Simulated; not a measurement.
# Ti4Pd: a trial structure relaxed, part 2 of 2

Where does this trial cell of Ti4Pd go when cell and atoms are let free?

DFT PBE, scalar-relativistic, plane waves, PAW. Earlier steps stand in the parts before.

## 4. Full relaxation

The end of the coarse run is made exact in the group found at a tolerance of 0.06 Å and reduced to its primitive cell.

The input, input.yaml:

```yaml
crystal:
  lattice:
    - [4.5452956373, 0.0, 0.0]
    - [0.0, 4.5452956373, 0.0]
    - [0.0, 0.0, 4.5452956373]
  atoms:
    - { symbol: Ti, position: [0.5, 0.5, 0.5] }
    - { symbol: Ti, position: [0.0, 0.5, 0.5] }
    - { symbol: Ti, position: [0.5, 0.0, 0.5] }
    - { symbol: Ti, position: [0.5, 0.5, 0.0] }
    - { symbol: Pd, position: [0.0, 0.0, 0.0] }
basis:
  ecutwfc: 420
kpoints:
  mp_grid: { grid: [8, 8, 8] }
hamiltonian:
  xc: pbe
scf:
  occupations: { method: gaussian, width: 0.1 }
output:
  forces: true
  stress: true
  eigenvalues: true
  write_density: true
  write_potential: true
  elf: true
  volumetric_format: npy
relax:
  adjacent_minimum: "off"
  f_tol: 0.01
  max_steps: 80
  cell: { stress_tol: 0.05 }
```

The run is started by

```console
> dft run input.yaml --threads 1 --pin off --max-ram 2048MiB --backend cpu --events-out ev --progress --plain --runs-dir out
```

Log:

```text
Warning: RAYON_NUM_THREADS=1 ignored (pool sized by the plan → 1); use --threads N
Engine: dft, x86_64-unknown-linux-gnu
Pseudopotentials: kind: paw
Pseudopotential: Ti, paw, valence charge 12, recommended cutoff 420 eV (normal), Ti.paw
Pseudopotential: Pd, paw, valence charge 18, recommended cutoff 420 eV (normal), Pd.paw
Functional definition: PBE
  parameter kappa = 0.804
  parameter beta = 0.06672455060314922
  exchange = pbe_x(kappa = kappa, mu = beta*pi^2/3)
  correlation = pbe_c(beta = beta)
Crystal: 5 atoms, lattice volume = 93.905 Å³
Basis set: ecut = 420 eV, 1839 PW (Γ), exchange–correlation on 64×64×64 points (8 copies of the dense FFT grid, shifted against one another)
Bands: 40, of which v1, the nominal top of the filled ones, is band 33 counted from 1 (32 counted from 0)
Symmetry: 48 space group operations
Space group: Pm-3m (ITA 221), of the structure as read, at distance tolerance 4.5e-5 Å
k-points: 35 of 512
Non-local potential: Ti, projectors of the file, l = 0: 3, l = 1: 2, l = 2: 3, l = 3: 1
Non-local potential: Pd, projectors of the file, l = 0: 2, l = 1: 2, l = 2: 2, l = 3: 1
PAW form: soft (Blöchl's): semilocal exchange-correlation on the pseudo side does not see the compensation charge
PAW one-centre angular grid: Ti, 590 points (default); XC on 64 Gauss nodes
PAW one-centre angular grid: Pd, 590 points (default); XC on 64 Gauss nodes
Initial density: superposition of atomic densities (neutral atoms: chi_scale 0, normalization atom), corrected by the library's trained network
Initial wavefunctions: pseudopotential atomic-orbital guess
Functional: x = pbe(κ = 0.804, μ = 0.2195149727645171), c = pbe(β = 0.06672455060314922)
SCF iter   1: F=—  HF=-16967.677897 eV  |F-HF|=—  |Δ(HF+E_count)|=         —  Δρ=1.25e-2  dr2=1.19e-1  ethr=1.77e-3  ⟨swp⟩=4.3  Hψ=4691  notcnv=0
preconditioner: auto → Kerker (q_TF=auto, 2.573 Å⁻¹)  [metal: Δε(μ)=0.024 eV  Ē_g=2.964 eV  σ=0.100 eV  W_gap=0.13  n_scr=26 (ndim 8)  ℏωp=19.5 eV  f_vac=0.000  D(μ)=9.36/eV (n_scr^D=122)]
SCF iter   2: F=—  HF=-16967.668543 eV  |F-HF|=—  |Δ(HF+E_count)|=   9.35e-3  Δρ=6.55e-3  dr2=2.47e-2  ethr=1.81e-4  ⟨swp⟩=1.9  Hψ=1784  notcnv=0  defer=6
SCF iter   3: F=—  HF=-16967.667305 eV  |F-HF|=—  |Δ(HF+E_count)|=   1.24e-3  Δρ=1.60e-3  dr2=2.67e-3  ethr=3.74e-5  ⟨swp⟩=2.0  Hψ=1699  notcnv=0  defer=6
SCF iter   4: F=—  HF=-16967.667206 eV  |F-HF|=—  |Δ(HF+E_count)|=   9.84e-5  Δρ=4.50e-4  dr2=1.29e-4  ethr=4.05e-6  ⟨swp⟩=2.0  Hψ=1738  notcnv=0  defer=6
SCF iter   5: F=—  HF=-16967.667229 eV  |F-HF|=—  |Δ(HF+E_count)|=   2.26e-5  Δρ=1.29e-4  dr2=1.65e-5  ethr=1.96e-7  ⟨swp⟩=2.0  Hψ=1823  notcnv=0  defer=6
SCF iter   6: F=—  HF=-16967.667073 eV  |F-HF|=—  |Δ(HF+E_count)|=   1.56e-4  Δρ=4.48e-5  dr2=2.72e-6  ethr=2.50e-8  ⟨swp⟩=2.1  Hψ=2350  notcnv=0  defer=6
SCF iter   7: F=—  HF=-16967.667073 eV  |F-HF|=—  |Δ(HF+E_count)|=   1.04e-7  Δρ=1.19e-5  dr2=1.28e-7  ethr=4.13e-9  ⟨swp⟩=2.0  Hψ=1642  notcnv=0  defer=6
SCF iter   8: F=-16967.667073 eV  HF=-16967.667073 eV  |F-HF|=5.72e-9  |Δ(HF+E_count)|=   2.49e-8  Δρ=3.19e-6  dr2=1.13e-8  ethr=1.52e-10  ⟨swp⟩=9.6  Hψ=7613  notcnv=0
SCF 1 converged in 8 iterations: F = -16967.667073 eV  dr2 = 1.13e-8
relax step   1: F+E_penalty+E_count = -16967.66707270 eV  Δ(F+E_penalty+E_count) = +0.000e0 eV  max|allowed force component| = 5.953e-29 eV/Å  Δτ_max = 0.0000 Å  P = -0.741 GPa  Ω = 93.905 Å³  (8 SCF iters, dr2 threshold 1.00e-7 eV, accepted)
Crystal: 5 atoms, lattice volume = 93.296 Å³
Initial density: handed on by an earlier stage of this run
Initial wavefunctions: those handed on with the density
iter 1 solved again at ethr=4.49e-5 eV; its pass at ethr=3.10e-3 eV (dr2=2.96e-2 eV) is discarded
SCF iter   1: F=—  HF=-16967.672299 eV  |F-HF|=—  |Δ(HF+E_count)|=         —  Δρ=3.49e-3  dr2=2.91e-2  ethr=4.49e-5  ⟨swp⟩=1.0  Hψ=5569  notcnv=0
preconditioner: auto → Kerker (q_TF=auto, 2.575 Å⁻¹)  [metal: Δε(μ)=0.002 eV  Ē_g=2.898 eV  σ=0.100 eV  W_gap=0.01  n_scr=26 (ndim 8)  ℏωp=19.6 eV  f_vac=0.000  D(μ)=9.54/eV (n_scr^D=122)]
SCF iter   2: F=—  HF=-16967.669978 eV  |F-HF|=—  |Δ(HF+E_count)|=   2.32e-3  Δρ=1.30e-3  dr2=5.32e-3  ethr=4.40e-5  ⟨swp⟩=1.1  Hψ=1405  notcnv=0
SCF iter   3: F=—  HF=-16967.669380 eV  |F-HF|=—  |Δ(HF+E_count)|=   5.98e-4  Δρ=4.08e-4  dr2=6.01e-4  ethr=8.07e-6  ⟨swp⟩=1.6  Hψ=1464  notcnv=0
SCF iter   4: F=—  HF=-16967.669303 eV  |F-HF|=—  |Δ(HF+E_count)|=   7.66e-5  Δρ=1.39e-4  dr2=2.92e-5  ethr=9.10e-7  ⟨swp⟩=2.0  Hψ=1806  notcnv=0
SCF iter   5: F=—  HF=-16967.669122 eV  |F-HF|=—  |Δ(HF+E_count)|=   1.81e-4  Δρ=3.82e-5  dr2=1.30e-6  ethr=4.42e-8  ⟨swp⟩=2.0  Hψ=1842  notcnv=0
SCF iter   6: F=-16967.669122 eV  HF=-16967.669122 eV  |F-HF|=7.62e-8  |Δ(HF+E_count)|=   1.62e-7  Δρ=1.21e-5  dr2=1.64e-7  ethr=7.58e-10  ⟨swp⟩=9.7  Hψ=9123  notcnv=0
SCF 2 converged in 6 iterations: F = -16967.669122 eV  dr2 = 1.64e-7
relax step   2: F+E_penalty+E_count = -16967.66912184 eV  Δ(F+E_penalty+E_count) = -2.049e-3 eV  max|allowed force component| = 9.330e-29 eV/Å  Δτ_max = 0.0000 Å  P = -0.271 GPa  Ω = 93.296 Å³  energy of the carried Pulay correction = +1.226e-4 eV  (6 SCF iters, dr2 threshold 5.00e-7 eV, accepted)
Crystal: 5 atoms, lattice volume = 92.949 Å³
iter 1 solved again at ethr=1.46e-5 eV; its pass at ethr=3.10e-3 eV (dr2=9.66e-3 eV) is discarded
SCF iter   1: F=—  HF=-16967.670645 eV  |F-HF|=—  |Δ(HF+E_count)|=         —  Δρ=2.00e-3  dr2=9.49e-3  ethr=1.46e-5  ⟨swp⟩=1.0  Hψ=5367  notcnv=0
preconditioner: auto → Kerker (q_TF=auto, 2.577 Å⁻¹)  [metal: Δε(μ)=0.002 eV  Ē_g=2.918 eV  σ=0.100 eV  W_gap=0.01  n_scr=26 (ndim 8)  ℏωp=19.6 eV  f_vac=0.000  D(μ)=9.48/eV (n_scr^D=122)]
SCF iter   2: F=—  HF=-16967.669879 eV  |F-HF|=—  |Δ(HF+E_count)|=   7.65e-4  Δρ=7.40e-4  dr2=1.73e-3  ethr=1.44e-5  ⟨swp⟩=1.1  Hψ=1405  notcnv=0
SCF iter   3: F=—  HF=-16967.669681 eV  |F-HF|=—  |Δ(HF+E_count)|=   1.99e-4  Δρ=2.33e-4  dr2=1.97e-4  ethr=2.63e-6  ⟨swp⟩=1.6  Hψ=1463  notcnv=0
SCF iter   4: F=—  HF=-16967.669651 eV  |F-HF|=—  |Δ(HF+E_count)|=   2.99e-5  Δρ=8.03e-5  dr2=9.44e-6  ethr=2.98e-7  ⟨swp⟩=2.0  Hψ=1808  notcnv=0
SCF iter   5: F=—  HF=-16967.669480 eV  |F-HF|=—  |Δ(HF+E_count)|=   1.70e-4  Δρ=2.21e-5  dr2=4.42e-7  ethr=1.43e-8  ⟨swp⟩=2.0  Hψ=1846  notcnv=0
SCF iter   6: F=-16967.669480 eV  HF=-16967.669480 eV  |F-HF|=2.60e-8  |Δ(HF+E_count)|=   5.49e-8  Δρ=7.04e-6  dr2=5.48e-8  ethr=2.78e-10  ⟨swp⟩=8.9  Hψ=8262  notcnv=0
SCF 3 converged in 6 iterations: F = -16967.669480 eV  dr2 = 5.48e-8
relax step   3: F+E_penalty+E_count = -16967.66948026 eV  Δ(F+E_penalty+E_count) = -3.584e-4 eV  max|allowed force component| = 7.594e-29 eV/Å  Δτ_max = 0.0000 Å  P = +0.005 GPa  Ω = 92.949 Å³  energy of the carried Pulay correction = +1.929e-4 eV  (6 SCF iters, dr2 threshold 1.83e-7 eV, accepted)
Initial wavefunctions: pseudopotential atomic-orbital guess (no wavefunctions were taken with the density)
iter 1 solved again at ethr=5.51e-8 eV; its pass at ethr=3.10e-3 eV (dr2=3.63e-5 eV) is discarded
SCF iter   1: F=—  HF=-16967.669453 eV  |F-HF|=—  |Δ(HF+E_count)|=         —  Δρ=1.44e-5  dr2=7.60e-8  ethr=5.51e-8  ⟨swp⟩=3.5  Hψ=8476  notcnv=0
preconditioner: auto → Kerker (q_TF=auto, 2.577 Å⁻¹)  [metal: Δε(μ)=0.003 eV  Ē_g=2.929 eV  σ=0.100 eV  W_gap=0.01  n_scr=26 (ndim 8)  ℏωp=19.6 eV  f_vac=0.000  D(μ)=9.44/eV (n_scr^D=122)]
SCF iter   2: F=—  HF=-16967.669279 eV  |F-HF|=—  |Δ(HF+E_count)|=   1.74e-4  Δρ=8.27e-6  dr2=3.26e-8  ethr=1.15e-10  ⟨swp⟩=2.2  Hψ=2578  notcnv=0
SCF iter   3: F=—  HF=-16967.669279 eV  |F-HF|=—  |Δ(HF+E_count)|=   7.08e-9  Δρ=2.91e-6  dr2=8.27e-9  ethr=4.94e-11  ⟨swp⟩=2.2  Hψ=1647  notcnv=0
SCF iter   4: F=—  HF=-16967.669279 eV  |F-HF|=—  |Δ(HF+E_count)|=  4.04e-10  Δρ=9.19e-7  dr2=9.21e-10  ethr=1.25e-11  ⟨swp⟩=2.0  Hψ=1783  notcnv=0
SCF iter   5: F=—  HF=-16967.669279 eV  |F-HF|=—  |Δ(HF+E_count)|=  6.55e-11  Δρ=4.97e-7  dr2=3.48e-10  ethr=1.39e-12  ⟨swp⟩=2.0  Hψ=2384  notcnv=0
SCF iter   6: F=-16967.669279 eV  HF=-16967.669279 eV  |F-HF|=3.64e-12  |Δ(HF+E_count)|=  3.64e-11  Δρ=5.94e-8  dr2=2.59e-12  ethr=1.00e-12  ⟨swp⟩=4.4  Hψ=5959  notcnv=0
SCF 4 converged in 6 iterations: F = -16967.669279 eV  dr2 = 2.59e-12
relax step   4: F+E_penalty+E_count = -16967.66927923 eV  Δ(F+E_penalty+E_count) = +2.010e-4 eV  max|allowed force component| = 5.301e-29 eV/Å  Δτ_max = 0.0000 Å  P = +0.008 GPa  Ω = 92.949 Å³  stress off target by 8.46e-3 GPa  SCF on the basis re-selected at this cell (its energy is not comparable with the rows above)  (6 SCF iters)
basis re-selected at this cell: Δ(F+E_penalty+E_count) = +2.010e-4 eV, ΔP = +0.004 GPa vs the last step (what re-selecting the basis moved, of the pressure what is left beyond the Pulay correction that the steps carried, after the strain that the cell walked since its last selection, with what the two solves' SCF thresholds leave and, on support functions, any second-order correction that the steps lacked; it is no measure of the basis error at this ecutwfc). This SCF's stress stands 8.46e-3 GPa from its target on what of the cell is left free (relax.cell.stress_tol is 5.00e-2 GPa) and its largest allowed force component is 5.30e-29 eV/Å (relax.f_tol is 1.00e-2 eV/Å): within both
SCF converged after 6 iterations
Free energy (F): -16967.669279 eV
Harris-Foulkes:  -16967.669279 eV  (|F-HF|=3.64e-12)
Internal energy: -16967.622057 eV  (E = F + TS)
E sigma→0 (E₀):  -16967.645668 eV
Entropy (-TS):   -0.047222 eV (-9.444 meV/atom)
Fermi energy:    12.726160 eV
--- Per-component energies (eV) ---
  E_band       = -921.788691
  E_kinetic    = 1615.307439
  E_local      = -6118.854085  (includes V_loc(G=0)·N_el)
  E_nonlocal   = 260.296171
  E_hartree    = 2523.019022
  E_xc         = -557.984225
  E_vxc        = -698.671462  (∫ρ·V_xc dr)
  E_paw        = -7948.429142  (= ΣΔE_a)
  E_vpaw       = -1025.905447  (= ΣTr[D̂ρ^β])
  E_aug_tail   = 0.000667  (compensation charges beyond the density's cutoff)
  E_ewald      = -6740.977903
  E_smearing   = -0.047222  (= −TS)
  E_closure    = 0.000000  (closes the sum)
  Σ components = -16967.669279   (vs F -16967.669279, Δ=0.00e0)
--- Forces (eV/Å), atoms counted from 1 ---
  atom   1  Ti     0.00000000     0.00000000     0.00000000
  atom   2  Ti    -0.00000000    -0.00000000    -0.00000000
  atom   3  Ti     0.00000000    -0.00000000     0.00000000
  atom   4  Ti    -0.00000000    -0.00000000    -0.00000000
  atom   5  Pd    -0.00000000     0.00000000    -0.00000000
  max |Σ_I F_I| component: 7.15e-29 eV/Å
--- Stress (GPa, compression-positive) ---
        0.008462      -0.000000      -0.000000
       -0.000000       0.008462      -0.000000
        0.000000       0.000000       0.008462
  P = ⅓ Tr σ = 0.0085 GPa (0.085 kbar)
--- Band table (eV; the first three rows and the last of 35) ---
  k-point 0: bands = ["-71.4251", "-44.3421", "-44.1807", "-44.1807", "-42.4930", "-37.1311", "-37.1311", "-37.1311", "-21.2926", "-21.2926", "-21.2926", "-20.5103", "-20.5103", "-20.5103", "-20.4917", "-20.4917", "-20.4917", "-18.2485", "-18.2485", "-18.2485", "7.1073", "9.4851", "9.4851", "9.4851", "9.6327", "9.6327", "10.8999", "10.8999", "10.8999", "11.0275", "11.0275", "11.3692", "13.1268", "13.1268", "14.3734", "14.3734", "14.3734", "14.4675", "14.4675", "14.4675"]
  k-point 1: bands = ["-71.4251", "-44.3355", "-44.1825", "-44.1807", "-42.5000", "-37.1311", "-37.1311", "-37.1311", "-21.2887", "-21.2887", "-21.2122", "-20.5116", "-20.5116", "-20.5106", "-20.4939", "-20.4939", "-20.4916", "-18.3484", "-18.2498", "-18.2498", "7.2429", "9.5343", "9.5621", "9.5621", "9.6743", "9.6791", "10.8436", "10.9092", "10.9092", "11.0349", "11.1207", "11.4435", "12.9338", "13.1582", "13.8310", "13.8310", "14.0978", "14.4465", "14.6557", "14.6557"]
  k-point 2: bands = ["-71.4251", "-44.3188", "-44.1875", "-44.1807", "-42.5171", "-37.1312", "-37.1311", "-37.1311", "-21.2792", "-21.2792", "-20.9926", "-20.5164", "-20.5164", "-20.5114", "-20.4979", "-20.4979", "-20.4902", "-18.6158", "-18.2531", "-18.2531", "7.6345", "9.6762", "9.7339", "9.7755", "9.7755", "9.7950", "10.6839", "10.9058", "10.9058", "11.0530", "11.0581", "11.9403", "12.3779", "13.2605", "13.3562", "13.3562", "13.7720", "14.3873", "14.3873", "14.3979"]
  k-point 34: bands = ["-71.4251", "-44.1977", "-44.1977", "-44.1977", "-42.6485", "-37.1314", "-37.1314", "-37.1314", "-20.6068", "-20.6068", "-20.6068", "-20.5245", "-20.4491", "-20.4491", "-20.4491", "-20.4160", "-20.4160", "-19.1788", "-19.1788", "-19.1788", "9.5413", "9.5413", "9.5413", "10.2934", "10.6026", "10.6026", "11.6787", "11.6787", "11.6787", "12.1377", "12.1377", "12.1377", "13.0958", "13.0958", "13.0958", "13.7413", "14.3596", "14.3596", "14.3596", "14.6638"]
--- Relaxed structure (3 steps of the walk, 3 accepted, 1 SCFs on fresh bases) ---
  F+E_penalty+E_count = -16967.66927923 eV   max|allowed force component| = 5.301e-29 eV/Å   (the final SCF, on the basis selected at the relaxed cell)
  cell:  # Å, volume = 92.9487 Å³
    - [4.529821711873119, -7.703406312388724e-34, -8.666684749742561e-34]
    - [-7.703406312388724e-34, 4.529821711873119, 0.0]
    - [-8.666684749742561e-34, 0.0, 4.529821711873119]
  atoms:
    - { symbol: Ti, position: [0.49999999999999994, 0.49999999999999994, 0.49999999999999994] }
    - { symbol: Ti, position: [1.1586077363511154e-37, 0.49999999999999994, 0.49999999999999994] }
    - { symbol: Ti, position: [0.49999999999999994, -6.310274304272623e-38, 0.49999999999999994] }
    - { symbol: Ti, position: [0.49999999999999994, 0.49999999999999994, 3.0344488356579443e-38] }
    - { symbol: Pd, position: [5.517179791492808e-39, -1.4241220083516053e-37, -1.07585004139407e-37] }
```

It took 17 s on 1 thread of Intel Xeon 6975P-C (Granite Rapids), shared host; peak memory 0.49 GiB.

Relaxation path:

| step | E - E(step 1) (eV/cell) | largest force component (eV/Å) | pressure (GPa) | volume (Å³) |
| --- | --- | --- | --- | --- |
| 1 | 0.0000 | 0.0000 | -0.74 | 93.90 |
| 2 | -0.0020 | 0.0000 | -0.27 | 93.30 |
| 3 | -0.0024 | 0.0000 | 0.00 | 92.95 |
| 4 | -0.0022 | 0.0000 | 0.01 | 92.95 |

Step 1 is the start. Step 4 repeats the geometry before it on a plane-wave basis chosen anew for that cell, so its energy need not be comparable with the rows above.

|  | before | after | change |
| --- | --- | --- | --- |
| a (Å) | 4.545 | 4.530 | -0.3 % |
| b (Å) | 4.545 | 4.530 | -0.3 % |
| c (Å) | 4.545 | 4.530 | -0.3 % |
| volume (Å³/atom) | 18.78 | 18.59 | -1.0 % |
| shortest distance (Å) | 2.273 | 2.265 | -0.3 % |
| space group (0.01 Å) | Pm-3m | Pm-3m | same |

The run keeps the 48 symmetry operations of the start, so it could not have lowered the symmetry.

Density in a lattice plane of the grid's cell (edges 4.53 and 4.53 Å, at 1.000 of the third edge), which holds Ti and Pd.

Ten even steps from ' ' (0.08 e/Å³) to '@' (13.86 e/Å³):
```
@@%%**--..                              ..--**%%
****==::                                  ::==**
--::..                                      ..::
                                                
                                                
                                                
                      ......                    
                  ..::--==--::..                
                  ::==******==::                
                ..::++**##**++::..              
                  ::==******==::                
                  ..::--==--::..                
                      ......                    
                                                
                                                
                                                
--::..                                      ..::
****==::                                  ::==**
@@%%**--..                              ..--**%%
@@@@##==..                              ..==##@@
```
Columns run along the first of these edges and rows up along the second, over one cell in 24 and 20 even steps from the bottom left corner. Atoms in the plane (fractional): Ti at (0.50, 0.50), Pd at (0.00, 1.00).

ELF in the same plane.

Ten even steps from ' ' (0.03) to '@' (0.65):
```
==++##%%**==------==============------==**%%##++
####%%##++--------======--======--------++##%%##
######++==------==----::::::----==------==++####
++++==--------==--::..........::--==--------==++
----------------::..          ..::--------------
--------==--::........::--::........::--==------
------====::..  ..==##%%%%%%##==..  ..::====----
========--..  ..==%%@@@@@@@@@@%%==..  ..--======
======--::..  ::**@@%%++--++%%@@**::  ..::--====
======--::    ::##@@##::  ::##@@##::    ::--====
======--::..  ::**@@%%++--++%%@@**::  ..::--====
========--..  ..==%%@@@@@@@@@@%%==..  ..--======
------====::..  ..==##%%%%%%##==..  ..::====----
--------==--::........::--::........::--==------
----------------::..          ..::--------------
++++==--------==--::..........::--==--------==++
######++==------==----::::::----==------==++####
####%%##++--------======--======--------++##%%##
==++##%%**==------==============------==**%%##++
--==**%%##++--------==========--------++##%%**==
```
Columns run along the first of these edges and rows up along the second, over one cell in 24 and 20 even steps from the bottom left corner. Atoms in the plane (fractional): Ti at (0.50, 0.50), Pd at (0.00, 1.00).

Both are smooth fields of the valence electrons: close to the nuclei they are not physical.

Maxima of ELF outside the ion cores: 0.55 between the atoms, 1.8 Å from Ti.

## 5. Changed: occupations.method methfessel_paxton, occupations.width 0.025

The input, input.yaml:

```yaml
crystal:
  lattice:
    - [4.5298217119, 0.0, 0.0]
    - [0.0, 4.5298217119, 0.0]
    - [0.0, 0.0, 4.5298217119]
  atoms:
    - { symbol: Ti, position: [0.5, 0.5, 0.5] }
    - { symbol: Ti, position: [0.0, 0.5, 0.5] }
    - { symbol: Ti, position: [0.5, 0.0, 0.5] }
    - { symbol: Ti, position: [0.5, 0.5, 0.0] }
    - { symbol: Pd, position: [0.0, 0.0, 0.0] }
basis:
  ecutwfc: 420
kpoints:
  mp_grid: { grid: [8, 8, 8] }
hamiltonian:
  xc: pbe
scf:
  occupations: { method: methfessel_paxton, width: 0.025 }
output:
  forces: true
  eigenvalues: true
  stress: true
```

The run is started by

```console
> dft run input.yaml --threads 1 --pin off --max-ram 2048MiB --backend cpu --events-out ev --progress --plain --runs-dir out
```

Log, shortened:

```text
Warning: RAYON_NUM_THREADS=1 ignored (pool sized by the plan → 1); use --threads N
[...]
[... 4 set-up lines as earlier in the session ...]
[...]
Crystal: 5 atoms, lattice volume = 92.949 Å³
Basis set: ecut = 420 eV, 1839 PW (Γ), exchange–correlation on 64×64×64 points (8 copies of the dense FFT grid, shifted against one another)
Bands: 40, of which v1, the nominal top of the filled ones, is band 33 counted from 1 (32 counted from 0)
[... 2 set-up lines as earlier in the session ...]
k-points: 35 of 512
[...]
SCF iter   1: F=—  HF=-16967.656675 eV  |F-HF|=—  |Δ(HF+E_count)|=         —  Δρ=1.35e-2  dr2=1.47e-1  ethr=1.77e-3  ⟨swp⟩=5.0  Hψ=4838  notcnv=0
[...]
SCF converged after 8 iterations
Stability not checked: this state was not tested for a lower state beside it, because cold or Methfessel-Paxton smearing, or corrected tetrahedra, fill the levels in a way that the test cannot read (fill_not_monotonic; see scf.lower_state_search)
Free energy (F): -16967.643610 eV
[...]
E sigma→0 (E₀):  -16967.643334 eV
Entropy (-TS):   -0.001105 eV (-0.221 meV/atom)
Fermi energy:    12.718971 eV
[...]
--- Forces (eV/Å), atoms counted from 1 ---
  atom   1  Ti     0.00000000     0.00000000     0.00000000
  atom   2  Ti     0.00000000     0.00000000     0.00000000
  atom   3  Ti     0.00000000    -0.00000000     0.00000000
  atom   4  Ti     0.00000000    -0.00000000    -0.00000000
  atom   5  Pd    -0.00000000     0.00000000    -0.00000000
[...]
--- Stress (GPa, compression-positive) ---
       -0.004915       0.000000       0.000000
        0.000000      -0.004915       0.000000
        0.000000       0.000000      -0.004915
  P = ⅓ Tr σ = -0.0049 GPa (-0.049 kbar)
--- Band table (eV; the first three rows and the last of 35) ---
[...]
```

It took 3.4 s on 1 thread of Intel Xeon 6975P-C (Granite Rapids), shared host; peak memory 0.47 GiB.

| run | ending | energy change | pressure (GPa) | gap (eV) | force (eV/Å) | cycles | time |
| --- | --- | --- | --- | --- | --- | --- | --- |
| step 4 | converged | 0 | 0.0 | 0.00 | 0.00 | - | 17 s |
| variant | converged | +0.5 meV/atom (σ→0) | 0.0 | 0.00 | 0.00 | 8 | 3.4 s |

Changing the smearing hardly moves the energy: +0.5 meV/atom.

## 6. Results

This closing draws on all 2 parts. Changes of volume or cell count from the first structure of part 1.

```
                              quantity                                                                      value
symmetry at the end (tolerance 0.05 Å)                                                space group Pm-3m (No. 221)
                     conventional cell  a = 4.530 Å, b = 4.530 Å, c = 4.530 Å, α = 90.00°, β = 90.00°, γ = 90.00°
                                volume                                                              18.59 Å³/atom
              energy over the elements                                                              +0.77 eV/atom
                       gap on the mesh                                                               none (metal)
```

In words: The space group Pm-3m (No. 221) is kept, and the volume per atom grows by 38.5 % from the first guess. The formation energy is positive, so the separate elements lie lower. No finished test with a distortion of lower symmetry is shown, so the end may be a saddle point.
